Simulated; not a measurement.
**Cs: one cell under several functionals**

How much do pressure and electronic structure of Cs hang on the functional? The cell is held and solved under PBEsol, r²SCAN, PBE.

Method: DFT, scalar-relativistic, functionals as named in each step.

### 1 The system as given

It takes space group P6_3/mmc (No. 194, hexagonal). The conventional cell has a = 5.566 Å, b = 5.566 Å, c = 9.258 Å, α = 90.00°, β = 90.00°, γ = 120.00°.

Structure file:

```
Cs
1.0
     5.56631    0.00000    0.00000
    -2.78315    4.82056    0.00000
     0.00000    0.00000    9.25848
Cs
2
Cartesian
  0.0000 3.2137 2.3146
  2.7832 1.6069 6.9439
```

Atoms are numbered in the order of the input: Cs1, Cs2.

### 2 PBEsol, LAPW

Input file input.yaml:

```yaml
crystal:
  lattice:
    - [5.5663060538, 0.0, 0.0]
    - [-2.7831530269, 4.8205624479, 0.0]
    - [0.0, 0.0, 9.25847896]
  atoms:
    - { symbol: Cs, position: [0.3333333333, 0.6666666667, 0.25] }
    - { symbol: Cs, position: [0.6666666667, 0.3333333333, 0.75] }
kpoints:
  mp_grid: { grid: [7, 7, 4] }
  band_path:
    path:
      - [0.0, 0.0, 0.0]
      - [0.5, 0.0, 0.0]
      - [0.3333333333, 0.3333333333, 0.0]
      - [0.0, 0.0, 0.0]
      - [0.0, 0.0, 0.5]
      - [0.5, 0.0, 0.5]
      - [0.3333333333, 0.3333333333, 0.5]
      - [0.0, 0.0, 0.5]
      - [0.5, 0.0, 0.5]
    npoints: 5
scf:
  occupations: { method: fermi_dirac, width: 0.05 }
hamiltonian:
  xc: pbesol
  pseudopotentials: { kind: all_electron, lapw: { basis_error: 0.0005 } }
output:
  forces: true
  stress: true
  eigenvalues: true
```

On the command line:

```
dft run input.yaml --threads 1 --pin off --max-ram 2048MiB --backend cpu --events-out ev --progress --plain --runs-dir out
```

### 3 PBEsol, PAW

input.yaml: that of step 2 with these lines changed.

```diff
@@ -26,3 +26,3 @@
   xc: pbesol
-  pseudopotentials: { kind: all_electron, lapw: { basis_error: 0.0005 } }
+  pseudopotentials: { kind: paw }
 output:
@@ -31 +31,2 @@
   eigenvalues: true
+  efg: { contact_densities: true }
```

### 4 r²SCAN, PAW

input.yaml: that of step 3 with these lines changed.

```diff
@@ -25,3 +25,3 @@
 hamiltonian:
-  xc: pbesol
+  xc: r2scan
   pseudopotentials: { kind: paw }
```

### 5 PBE, LAPW

input.yaml: that of step 4 with these lines changed.

```diff
@@ -25,4 +25,4 @@
 hamiltonian:
-  xc: r2scan
-  pseudopotentials: { kind: paw }
+  xc: pbe
+  pseudopotentials: { kind: all_electron, lapw: { basis_error: 0.0005 } }
 output:
@@ -31,2 +31 @@
   eigenvalues: true
-  efg: { contact_densities: true }
```

### 6 PBE, PAW

input.yaml: that of step 5 with these lines changed.

```diff
@@ -26,3 +26,3 @@
   xc: pbe
-  pseudopotentials: { kind: all_electron, lapw: { basis_error: 0.0005 } }
+  pseudopotentials: { kind: paw }
 output:
@@ -31 +31,2 @@
   eigenvalues: true
+  efg: { contact_densities: true }
```

(Steps that only read results are left out.)

**Question.** What will these runs give? Wanted: pressure, PBEsol; pressure, PBE.

**Answer**, as computed:

| quantity | value |
| --- | --- |
| pressure, PBEsol (LAPW) | -0.22 GPa |
| pressure, PBE (LAPW) | -0.10 GPa |

At the same cell the pressure rises in the order PBEsol (-0.2 GPa) < PBE (-0.1 GPa) (LAPW): the lower it is, the smaller the cell that the functional wants. PAW lies within 0.01 GPa of LAPW. Spin-orbit coupling is left out, though the cell holds Cs.

Timing: 5 timed runs behind this (inputs of 2 atoms) needed 4.2 to 19 s of wall time each (median 7.1 s), on one thread of Arm Neoverse V2. The hosts were shared with other jobs. The program was a development build.
